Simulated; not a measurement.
# ThIrSi (BaPtSb type): from the first guess to the electronic structure

Aim: bring ThIrSi (BaPtSb type) to zero pressure, then compute its bands, density of states and charges. The start comes from a prototype table, not from a measured structure.

Computed with an electronic-structure code (DFT PBEsol, scalar-relativistic, plane waves, PAW, unless a step's input says otherwise).

**1. The structure to begin with**

Symmetry: P-6m2, No. 187, hexagonal system. The conventional cell has a = 4.170 Å, b = 4.170 Å, c = 4.491 Å, α = 90.00°, β = 90.00°, γ = 120.00°. Th (site symmetry -6m2) has 6 Ir at 3.29 Å and 6 Si at 3.29 Å as nearest neighbours. Around Ir (site symmetry -6m2) lie 3 Si at 2.41 Å. Si (site symmetry -6m2) has 3 Ir at 2.41 Å and 6 Th at 3.29 Å as nearest neighbours.

Coordinates:

```cif
data_structure
_symmetry_space_group_name_H-M 'P-6m2'
_symmetry_Int_Tables_number 187
_cell_length_a 4.1698
_cell_length_b 4.1698
_cell_length_c 4.4907
_cell_angle_alpha 90.000
_cell_angle_beta 90.000
_cell_angle_gamma 120.000
_cell_volume 67.62
loop_
_atom_site_label
_atom_site_type_symbol
_atom_site_symmetry_multiplicity
_atom_site_Wyckoff_symbol
_atom_site_fract_x
_atom_site_fract_y
_atom_site_fract_z
_atom_site_occupancy
Th1 Th 1 a 0.00000 0.00000 0.00000 1
Ir1 Ir 1 f 0.66667 0.33333 0.50000 1
Si1 Si 1 d 0.33333 0.66667 0.50000 1
```

**2. At the starting volume (PBEsol, 6×6×4 mesh)**

The input, input.yaml:

```yaml
crystal:
  lattice:
    - [4.1698015869, 0.0, 0.0]
    - [-2.0849007935, 3.611154103, 0.0]
    - [0.0, 0.0, 4.4906970123]
  atoms:
    - { symbol: Th, position: [0.0, 0.0, 0.0] }
    - { symbol: Ir, position: [0.6666666667, 0.3333333333, 0.5] }
    - { symbol: Si, position: [0.3333333333, 0.6666666667, 0.5] }
basis:
  ecutwfc: 420
  ecutrho_ratio: 4
kpoints:
  mp_grid: { grid: [6, 6, 4] }
hamiltonian:
  xc: pbesol
scf:
  occupations: { method: gaussian, width: 0.05 }
output:
  forces: true
  stress: true
  eigenvalues: true
```

Output (excerpt; [...] marks lines left out):

```text
Warning: RAYON_NUM_THREADS=4 ignored (pool sized by the plan → 4); use --threads N
[...]
Pseudopotentials: kind: paw
Pseudopotential: Th, paw, valence charge 12, recommended cutoff 420 eV (normal), Th.paw
Pseudopotential: Ir, paw, valence charge 17, recommended cutoff 420 eV (normal), Ir.paw
Pseudopotential: Si, paw, valence charge 4, recommended cutoff 420 eV (normal), Si.paw
Functional definition: PBEsol
[...]
Crystal: 3 atoms, lattice volume = 67.620 Å³
Basis set: ecut = 420 eV, 1305 PW (Γ), exchange–correlation on 60×60×64 points (8 copies of the dense FFT grid, shifted against one another)
Bands: 21, of which v1, the nominal top of the filled ones, is band 17 counted from 1 (16 counted from 0)
Symmetry: 12 space group operations
Space group: P-6m2 (ITA 187), of the structure as read, at distance tolerance 4.1e-5 Å
k-points: 21 of 144 (time reversal used)
[...]
SCF iter   1: F=—  HF=-25479.172545 eV  |F-HF|=—  |Δ(HF+E_count)|=         —  Δρ=4.99e-3  dr2=2.23e-2  ethr=1.77e-3  ⟨swp⟩=4.5  Hψ=1829  notcnv=0
[...]
SCF iter   7: F=-25479.171035 eV  HF=-25479.171035 eV  |F-HF|=3.20e-10  |Δ(HF+E_count)|=   5.40e-8  Δρ=2.83e-6  dr2=5.17e-9  ethr=3.03e-10  ⟨swp⟩=7.2  Hψ=1857  notcnv=0
[...]
SCF converged after 7 iterations
Free energy (F): -25479.171035 eV
[...]
E sigma→0 (E₀):  -25479.167770 eV
Entropy (-TS):   -0.006530 eV (-2.177 meV/atom)
Fermi energy:    14.350206 eV
[...]
--- Forces (eV/Å), atoms counted from 1 ---
  atom   1  Th    -0.00000000    -0.00000000     0.00000000
  atom   2  Ir    -0.00000000    -0.00000000     0.00000000
  atom   3  Si    -0.00000000    -0.00000000     0.00000000
[...]
--- Stress (GPa, compression-positive) ---
       -9.733191      -0.000000       0.000000
       -0.000000      -9.733191       0.000000
        0.000000       0.000000     -13.761390
  P = ⅓ Tr σ = -11.0759 GPa (-110.759 kbar)
--- Band table (eV; the first three rows and the last of 21) ---
  k-point 0: bands = ["-77.2647", "-34.1955", "-34.1955", "-34.0347", "-25.2919", "-3.0773", "-2.9291", "-2.9291", "4.6709", "10.1570", "10.1570", "10.5660", "11.9731", "11.9731", "13.7061", "14.2353", "14.8744", "14.8744", "16.4691", "16.4691", "16.6102"]
[...]
```

Run time: 2.8 s. Hardware: 4 threads of an x86-64 CPU, shared host; peak memory 0.43 GiB.

Read off: volume 22.540 Å³/atom, pressure -11.08 GPa, a metal on this mesh.

**3. Shape and atoms relaxed at this volume (PBEsol, 6×6×4 mesh)**

input.yaml, as its differences from that of step 2:

```diff
@@ -22 +22,5 @@
   eigenvalues: true
+relax:
+  f_tol: 0.04
+  max_steps: 40
+  cell: { stress_tol: 0.4, fix: [volume] }
```

Output:

```text
Warning: RAYON_NUM_THREADS=4 ignored (pool sized by the plan → 4); use --threads N
Engine: dft, x86_64-unknown-linux-gnu
[... 5 set-up lines as earlier in the session ...]
  exchange = pbesol_x
  correlation = pbesol_c
Crystal: 3 atoms, lattice volume = 67.620 Å³
Basis set: ecut = 420 eV, 1305 PW (Γ), exchange–correlation on 60×60×64 points (8 copies of the dense FFT grid, shifted against one another)
Bands: 21, of which v1, the nominal top of the filled ones, is band 17 counted from 1 (16 counted from 0)
[... 2 set-up lines as earlier in the session ...]
k-points: 21 of 144 (time reversal used)
Non-local potential: Th, projectors of the file, l = 0: 3, l = 1: 2, l = 2: 2, l = 3: 3
Non-local potential: Ir, projectors of the file, l = 0: 3, l = 1: 2, l = 2: 2, l = 3: 1
Non-local potential: Si, projectors of the file, l = 0: 2, l = 1: 2, l = 2: 2
PAW form: soft (Blöchl's): semilocal exchange-correlation on the pseudo side does not see the compensation charge
PAW frozen core: Th, regenerated for the run's functional, and the local potential with it (the file was generated under x = pbe(κ = 0.804, μ = 0.2195149727645171), c = pbe(β = 0.06672455060314922))
PAW frozen core: Ir, regenerated for the run's functional, and the local potential with it (the file was generated under x = pbe(κ = 0.804, μ = 0.2195149727645171), c = pbe(β = 0.06672455060314922))
PAW frozen core: Si, regenerated for the run's functional, and the local potential with it (the file was generated under x = pbe(κ = 0.804, μ = 0.2195149727645171), c = pbe(β = 0.06672455060314922))
PAW one-centre angular grid: Th, 590 points (default); XC on 64 Gauss nodes
PAW one-centre angular grid: Ir, 590 points (default); XC on 64 Gauss nodes
PAW one-centre angular grid: Si, 110 points (default); XC on 64 Gauss nodes
Initial density: superposition of atomic densities (neutral atoms: chi_scale 0, normalization atom), corrected by the library's trained network
Initial wavefunctions: pseudopotential atomic-orbital guess
Functional: x = pbesol(κ = 0.804, μ = 0.12345679012345678), c = pbesol(β = 0.046)
SCF iter   1: F=—  HF=-25479.172517 eV  |F-HF|=—  |Δ(HF+E_count)|=         —  Δρ=4.99e-3  dr2=2.23e-2  ethr=1.77e-3  ⟨swp⟩=4.5  Hψ=1828  notcnv=0
preconditioner: auto → Kerker (q_TF=auto, 2.421 Å⁻¹)  [metal: Δε(μ)=0.023 eV  Ē_g=8.379 eV  σ=0.050 eV  W_gap=0.25  n_scr=20 (ndim 8)  ℏωp=21.7 eV  f_vac=0.000  D(μ)=6.12/eV (n_scr^D=70)]
SCF iter   2: F=—  HF=-25479.171589 eV  |F-HF|=—  |Δ(HF+E_count)|=   9.28e-4  Δρ=2.75e-3  dr2=5.43e-3  ethr=6.77e-5  ⟨swp⟩=2.1  Hψ=796  notcnv=0  defer=11
SCF iter   3: F=—  HF=-25479.171094 eV  |F-HF|=—  |Δ(HF+E_count)|=   4.95e-4  Δρ=6.96e-4  dr2=5.86e-4  ethr=1.64e-5  ⟨swp⟩=2.0  Hψ=611  notcnv=0  defer=11
SCF iter   4: F=—  HF=-25479.171048 eV  |F-HF|=—  |Δ(HF+E_count)|=   4.63e-5  Δρ=3.17e-4  dr2=1.05e-4  ethr=1.78e-6  ⟨swp⟩=2.0  Hψ=566  notcnv=0  defer=11
SCF iter   5: F=—  HF=-25479.171035 eV  |F-HF|=—  |Δ(HF+E_count)|=   1.25e-5  Δρ=7.64e-5  dr2=5.41e-6  ethr=3.18e-7  ⟨swp⟩=2.0  Hψ=566  notcnv=0  defer=11
SCF iter   6: F=—  HF=-25479.171035 eV  |F-HF|=—  |Δ(HF+E_count)|=   2.78e-7  Δρ=1.92e-5  dr2=3.97e-7  ethr=1.64e-8  ⟨swp⟩=2.4  Hψ=629  notcnv=0  defer=11
SCF iter   7: F=-25479.171035 eV  HF=-25479.171035 eV  |F-HF|=3.17e-10  |Δ(HF+E_count)|=   5.35e-8  Δρ=2.83e-6  dr2=5.12e-9  ethr=3.03e-10  ⟨swp⟩=7.1  Hψ=1856  notcnv=0
SCF 1 converged in 7 iterations: F = -25479.171035 eV  dr2 = 5.12e-9
relax step   1: F+E_penalty+E_count = -25479.17103508 eV  Δ(F+E_penalty+E_count) = +0.000e0 eV  max|allowed force component| = 8.327e-17 eV/Å  Δτ_max = 0.0000 Å  P = -11.076 GPa  Ω = 67.620 Å³  fix = [volume]  reactions: volume -11.076 GPa  (7 SCF iters, dr2 threshold 1.00e-7 eV, accepted)
[... 13 lines left out ...]
relax step   2: F+E_penalty+E_count = -25479.20096749 eV  Δ(F+E_penalty+E_count) = -2.993e-2 eV  max|allowed force component| = 6.322e-17 eV/Å  Δτ_max = 0.0000 Å  P = -11.650 GPa  Ω = 67.620 Å³  energy of the carried Pulay correction = -2.934e-6 eV  fix = [volume]  reactions: volume -11.650 GPa  (6 SCF iters, dr2 threshold 3.00e-7 eV, accepted)
[... 9 lines left out ...]
relax step   3: F+E_penalty+E_count = -25479.21735936 eV  Δ(F+E_penalty+E_count) = -1.639e-2 eV  max|allowed force component| = 1.480e-16 eV/Å  Δτ_max = 0.0000 Å  P = -12.289 GPa  Ω = 67.620 Å³  energy of the carried Pulay correction = -5.674e-6 eV  fix = [volume]  reactions: volume -12.289 GPa  (6 SCF iters, dr2 threshold 3.00e-7 eV, accepted)
[... 10 lines left out ...]
relax step   4: F+E_penalty+E_count = -25479.21739910 eV  Δ(F+E_penalty+E_count) = -3.974e-5 eV  max|allowed force component| = 1.542e-16 eV/Å  Δτ_max = 0.0000 Å  P = -12.286 GPa  Ω = 67.620 Å³  fix = [volume]  reactions: volume -12.286 GPa  stress off target by 3.35e-1 GPa on what of the cell is left free  SCF on the basis re-selected at this cell (its energy is not comparable with the rows above)  (5 SCF iters)
basis re-selected at this cell: Δ(F+E_penalty+E_count) = -3.974e-5 eV, ΔP = +0.003 GPa vs the last step (what re-selecting the basis moved, of the pressure what is left beyond the Pulay correction that the steps carried, after the strain that the cell walked since its last selection, with what the two solves' SCF thresholds leave and, on support functions, any second-order correction that the steps lacked; it is no measure of the basis error at this ecutwfc). The dense FFT grid was sized anew with the basis: this SCF ran on 30×30×30 points, the steps before it on 30×30×32, so part of this shift can come from that change (see relax.cell in the input reference). This SCF's stress stands 3.35e-1 GPa from its target on what of the cell is left free (relax.cell.stress_tol is 4.00e-1 GPa) and its largest allowed force component is 1.54e-16 eV/Å (relax.f_tol is 4.00e-2 eV/Å): within both
SCF converged after 5 iterations
Free energy (F): -25479.217399 eV
Harris-Foulkes:  -25479.217399 eV  (|F-HF|=7.28e-12)
Internal energy: -25479.213173 eV  (E = F + TS)
E sigma→0 (E₀):  -25479.215286 eV
Entropy (-TS):   -0.004226 eV (-1.409 meV/atom)
Fermi energy:    14.301484 eV
--- Per-component energies (eV) ---
  E_band       = -238.829500
  E_kinetic    = 884.930283
  E_local      = -2374.413399  (includes V_loc(G=0)·N_el)
  E_nonlocal   = 261.144352
  E_hartree    = 898.408279
  E_xc         = -705.896528
  E_vxc        = -522.583824  (∫ρ·V_xc dr)
  E_paw        = -21461.284631  (= ΣΔE_a)
  E_vpaw       = -284.723473  (= ΣTr[D̂ρ^β])
  E_aug_tail   = 0.000055  (compensation charges beyond the density's cutoff)
  E_ewald      = -2982.535758
  E_core_change = 0.434174  (= ΣΔE_core)
  E_smearing   = -0.004226  (= −TS)
  E_closure    = 0.000000  (closes the sum)
  Σ components = -25479.217399   (vs F -25479.217399, Δ=0.00e0)
--- Forces (eV/Å), atoms counted from 1 ---
  atom   1  Th    -0.00000000     0.00000000     0.00000000
  atom   2  Ir    -0.00000000    -0.00000000     0.00000000
  atom   3  Si    -0.00000000    -0.00000000     0.00000000
  max |Σ_I F_I| component: 4.02e-16 eV/Å
--- Stress (GPa, compression-positive) ---
      -12.118245       0.000000       0.000000
        0.000000     -12.118245       0.000000
        0.000000       0.000000     -12.620024
  P = ⅓ Tr σ = -12.2855 GPa (-122.855 kbar)
--- Band table (eV; the first three rows and the last of 21) ---
  k-point 0: bands = ["-77.2495", "-34.1691", "-34.1691", "-34.0205", "-25.2359", "-2.9941", "-2.9429", "-2.9429", "4.7742", "10.2601", "10.2601", "10.6158", "11.9860", "11.9860", "13.9925", "14.0811", "14.6433", "14.6433", "16.5177", "16.5177", "16.7430"]
  k-point 1: bands = ["-77.2495", "-34.1690", "-34.1690", "-34.0214", "-25.2308", "-3.2154", "-2.9283", "-2.9283", "5.4395", "10.0918", "10.0918", "10.5982", "11.8568", "11.8568", "12.8891", "14.8745", "14.8745", "14.9123", "16.4041", "16.5564", "16.5564"]
  k-point 2: bands = ["-77.2495", "-34.1690", "-34.1690", "-34.0223", "-25.2258", "-3.4182", "-2.9136", "-2.9136", "6.2655", "9.9658", "9.9658", "9.9996", "11.6319", "11.6319", "12.7733", "15.3749", "15.3749", "15.4289", "16.4107", "16.6088", "16.6088"]
  k-point 20: bands = ["-77.2495", "-34.1712", "-34.1708", "-34.0215", "-25.2109", "-3.2310", "-3.2254", "-3.1793", "6.6141", "9.1426", "11.2504", "11.4868", "11.7902", "12.6987", "12.7175", "13.1826", "13.8193", "14.5050", "16.3128", "16.3186", "16.5181"]
--- Relaxed structure (3 steps of the walk, 3 accepted, 1 SCFs on fresh bases) ---
  F+E_penalty+E_count = -25479.21739910 eV   max|allowed force component| = 1.542e-16 eV/Å   (the final SCF, on the basis selected at the relaxed cell)
  cell:  # Å, volume = 67.6200 Å³
    - [4.2686539731641515, 2.955200353406024e-11, 0.0]
    - [-2.1343269866076686, 3.696762780710757, 0.0]
    - [0.0, 0.0, 4.285116484562258]
  atoms:
    - { symbol: Th, position: [2.5098318937699853e-34, -2.370347096160015e-34, 0.0] }
    - { symbol: Ir, position: [0.6666666666666666, 0.33333333333333326, 0.5] }
    - { symbol: Si, position: [0.33333333333333337, 0.6666666666666666, 0.5] }
```

Run time: 14 s. Hardware: 4 threads of an x86-64 CPU, shared host; peak memory 0.45 GiB.

Relaxation path:

```tsv
step	energy from step 1 (meV/atom)	largest force component (eV/Å)	pressure (GPa)	volume (Å³/atom)
1	0.0	0.000	-11.08	22.540
2	-10.0	0.000	-11.65	22.540
3	-15.4	0.000	-12.29	22.540
4	-15.5	0.000	-12.29	22.540
```

Step 1 is the start. Step 4 repeats the geometry before it on a plane-wave basis chosen anew for the final cell, which leaves the energy as it was. The run keeps the 12 symmetry operations that it found, so it can't reach a distortion that breaks them.

Read off: volume 22.540 Å³/atom, pressure -12.29 GPa, a metal on this mesh.

**4. Stepping to 21.413 Å³/atom, shape and atoms relaxed (PBEsol, 6×6×4 mesh)**

input.yaml, as its differences from that of step 3:

```diff
@@ -2,5 +2,5 @@
   lattice:
-    - [4.1698015869, 0.0, 0.0]
-    - [-2.0849007935, 3.611154103, 0.0]
-    - [0.0, 0.0, 4.4906970123]
+    - [4.1962899261, 0.0, 0.0]
+    - [-2.0981449631, 3.6340936777, 0.0]
+    - [0.0, 0.0, 4.212473358]
   atoms:
```

Output:

```text
Warning: RAYON_NUM_THREADS=4 ignored (pool sized by the plan → 4); use --threads N
[... 8 set-up lines as earlier in the session ...]
Crystal: 3 atoms, lattice volume = 64.239 Å³
Basis set: ecut = 420 eV, 1209 PW (Γ), exchange–correlation on 60×60×60 points (8 copies of the dense FFT grid, shifted against one another)
Bands: 21, of which v1, the nominal top of the filled ones, is band 17 counted from 1 (16 counted from 0)
[... 1 set-up line as earlier in the session ...]
Space group: P-6m2 (ITA 187), of the structure as read, at distance tolerance 4.0e-5 Å
k-points: 21 of 144 (time reversal used)
[... 13 set-up lines as earlier in the session ...]
SCF iter   1: F=—  HF=-25479.418127 eV  |F-HF|=—  |Δ(HF+E_count)|=         —  Δρ=5.26e-3  dr2=2.09e-2  ethr=1.77e-3  ⟨swp⟩=4.8  Hψ=1829  notcnv=0
preconditioner: auto → Kerker (q_TF=auto, 2.442 Å⁻¹)  [metal: Δε(μ)=0.029 eV  Ē_g=8.565 eV  σ=0.050 eV  W_gap=0.30  n_scr=20 (ndim 8)  ℏωp=22.2 eV  f_vac=0.000  D(μ)=3.90/eV (n_scr^D=28)]
SCF iter   2: F=—  HF=-25479.416609 eV  |F-HF|=—  |Δ(HF+E_count)|=   1.52e-3  Δρ=2.89e-3  dr2=5.54e-3  ethr=6.33e-5  ⟨swp⟩=2.1  Hψ=839  notcnv=0  defer=11
SCF iter   3: F=—  HF=-25479.415742 eV  |F-HF|=—  |Δ(HF+E_count)|=   8.67e-4  Δρ=5.28e-4  dr2=2.19e-4  ethr=1.68e-5  ⟨swp⟩=2.0  Hψ=691  notcnv=0  defer=11
SCF iter   4: F=—  HF=-25479.415739 eV  |F-HF|=—  |Δ(HF+E_count)|=   3.72e-6  Δρ=3.81e-4  dr2=1.80e-4  ethr=6.63e-7  ⟨swp⟩=2.0  Hψ=603  notcnv=0  defer=11
SCF iter   5: F=—  HF=-25479.415715 eV  |F-HF|=—  |Δ(HF+E_count)|=   2.34e-5  Δρ=9.19e-5  dr2=5.76e-6  ethr=5.45e-7  ⟨swp⟩=2.0  Hψ=559  notcnv=0  defer=11
SCF iter   6: F=—  HF=-25479.415714 eV  |F-HF|=—  |Δ(HF+E_count)|=   1.11e-6  Δρ=2.01e-5  dr2=3.90e-7  ethr=1.75e-8  ⟨swp⟩=2.0  Hψ=587  notcnv=0  defer=11
SCF iter   7: F=-25479.415714 eV  HF=-25479.415714 eV  |F-HF|=9.75e-10  |Δ(HF+E_count)|=   6.19e-8  Δρ=3.69e-6  dr2=6.90e-9  ethr=3.03e-10  ⟨swp⟩=7.6  Hψ=1902  notcnv=0
SCF 1 converged in 7 iterations: F = -25479.415714 eV  dr2 = 6.90e-9
relax step   1: F+E_penalty+E_count = -25479.41571414 eV  Δ(F+E_penalty+E_count) = +0.000e0 eV  max|allowed force component| = 1.604e-16 eV/Å  Δτ_max = 0.0000 Å  P = -6.222 GPa  Ω = 64.239 Å³  fix = [volume]  reactions: volume -6.222 GPa  (7 SCF iters, dr2 threshold 1.00e-7 eV, accepted)
[... 11 lines left out ...]
relax step   2: F+E_penalty+E_count = -25479.42204763 eV  Δ(F+E_penalty+E_count) = -6.333e-3 eV  max|allowed force component| = 1.357e-16 eV/Å  Δτ_max = 0.0000 Å  P = -6.816 GPa  Ω = 64.239 Å³  energy of the carried Pulay correction = -4.236e-6 eV  fix = [volume]  reactions: volume -6.816 GPa  (5 SCF iters, dr2 threshold 3.00e-7 eV, accepted)
[... 8 lines left out ...]
relax step   3: F+E_penalty+E_count = -25479.42204980 eV  Δ(F+E_penalty+E_count) = -2.175e-6 eV  max|allowed force component| = 9.869e-17 eV/Å  Δτ_max = 0.0000 Å  P = -6.816 GPa  Ω = 64.239 Å³  fix = [volume]  reactions: volume -6.816 GPa  stress off target by 3.38e-1 GPa on what of the cell is left free  SCF on the basis re-selected at this cell (its energy is not comparable with the rows above)  (4 SCF iters)
basis re-selected at this cell: Δ(F+E_penalty+E_count) = -2.175e-6 eV, ΔP = -0.000 GPa vs the last step (what re-selecting the basis moved, of the pressure what is left beyond the Pulay correction that the steps carried, after the strain that the cell walked since its last selection, with what the two solves' SCF thresholds leave and, on support functions, any second-order correction that the steps lacked; it is no measure of the basis error at this ecutwfc). This SCF's stress stands 3.38e-1 GPa from its target on what of the cell is left free (relax.cell.stress_tol is 4.00e-1 GPa) and its largest allowed force component is 9.87e-17 eV/Å (relax.f_tol is 4.00e-2 eV/Å): within both
SCF converged after 4 iterations
Free energy (F): -25479.422050 eV
Harris-Foulkes:  -25479.422050 eV  (|F-HF|=2.44e-10)
Internal energy: -25479.418576 eV  (E = F + TS)
E sigma→0 (E₀):  -25479.420313 eV
Entropy (-TS):   -0.003474 eV (-1.158 meV/atom)
Fermi energy:    15.198587 eV
--- Per-component energies (eV) ---
  E_band       = -210.369570
  E_kinetic    = 889.066624
  E_local      = -2300.039588  (includes V_loc(G=0)·N_el)
  E_nonlocal   = 261.936810
  E_hartree    = 874.325234
  E_xc         = -707.662953
  E_vxc        = -524.906933  (∫ρ·V_xc dr)
  E_paw        = -21461.644304  (= ΣΔE_a)
  E_vpaw       = -285.076466  (= ΣTr[D̂ρ^β])
  E_aug_tail   = 0.000063  (compensation charges beyond the density's cutoff)
  E_ewald      = -3035.834635
  E_core_change = 0.434174  (= ΣΔE_core)
  E_smearing   = -0.003474  (= −TS)
  E_closure    = -0.000000  (closes the sum)
  Σ components = -25479.422050   (vs F -25479.422050, Δ=0.00e0)
--- Forces (eV/Å), atoms counted from 1 ---
  atom   1  Th     0.00000000    -0.00000000    -0.00000000
  atom   2  Ir     0.00000000     0.00000000     0.00000000
  atom   3  Si     0.00000000     0.00000000     0.00000000
  max |Σ_I F_I| component: 1.20e-16 eV/Å
--- Stress (GPa, compression-positive) ---
       -6.984916       0.000000      -0.000000
        0.000000      -6.984916       0.000000
       -0.000000       0.000000      -6.477610
  P = ⅓ Tr σ = -6.8158 GPa (-68.158 kbar)
--- Band table (eV; the first three rows and the last of 21) ---
  k-point 0: bands = ["-76.4041", "-33.3410", "-33.3410", "-33.1844", "-24.1162", "-1.9067", "-1.8804", "-1.8804", "5.4564", "10.9720", "10.9720", "11.2826", "12.7328", "12.7328", "14.8750", "15.0339", "15.4568", "15.4568", "17.5773", "17.5773", "17.8404"]
  k-point 1: bands = ["-76.4041", "-33.3409", "-33.3409", "-33.1858", "-24.1082", "-2.2138", "-1.8586", "-1.8586", "6.2348", "10.7650", "10.7650", "11.3597", "12.5842", "12.5842", "13.7909", "15.6978", "15.6978", "15.8064", "17.4949", "17.6403", "17.6403"]
  k-point 2: bands = ["-76.4041", "-33.3408", "-33.3408", "-33.1873", "-24.1002", "-2.4876", "-1.8367", "-1.8367", "7.1994", "10.6144", "10.6144", "10.7757", "12.3137", "12.3137", "13.6466", "16.2519", "16.2519", "16.3707", "17.4944", "17.7238", "17.7238"]
  k-point 20: bands = ["-76.4040", "-33.3435", "-33.3430", "-33.1863", "-24.0832", "-2.2477", "-2.2054", "-2.1344", "7.3605", "9.8193", "12.0967", "12.2261", "12.5708", "13.4634", "13.5916", "14.2432", "14.6211", "15.4225", "17.2873", "17.3988", "17.5580"]
--- Relaxed structure (2 steps of the walk, 2 accepted, 1 SCFs on fresh bases) ---
  F+E_penalty+E_count = -25479.42204980 eV   max|allowed force component| = 9.869e-17 eV/Å   (the final SCF, on the basis selected at the relaxed cell)
  cell:  # Å, volume = 64.2390 Å³
    - [4.228475305925057, 2.908891027716766e-11, 5.910275926835421e-19]
    - [-2.11423765298772, 3.6619670341917305, -2.9551379634529253e-19]
    - [5.933069525341758e-19, -4.051427371746467e-34, 4.148590253152264]
  atoms:
    - { symbol: Th, position: [1.4566994160630856e-33, 5.0640771019236854e-34, 6.349957550373254e-35] }
    - { symbol: Ir, position: [0.6666666666666666, 0.3333333333333333, 0.49999999999999994] }
    - { symbol: Si, position: [0.33333333333333326, 0.6666666666666666, 0.49999999999999994] }
```

Run time: 9.8 s. Hardware: 4 threads of an x86-64 CPU, shared host; peak memory 0.44 GiB.

Step by step:

```tsv
step	energy from step 1 (meV/atom)	largest force component (eV/Å)	pressure (GPa)	volume (Å³/atom)
1	0.0	0.000	-6.22	21.413
2	-2.1	0.000	-6.82	21.413
3	-2.1	0.000	-6.82	21.413
```

Step 1 is the start. Step 3 repeats the geometry before it on a plane-wave basis chosen anew for the final cell, which leaves the energy as it was. The run keeps the 12 symmetry operations that it found, so it can't reach a distortion that breaks them.

In short: volume 21.413 Å³/atom, pressure -6.82 GPa, no gap.

(Continued in part 2 of 2.)
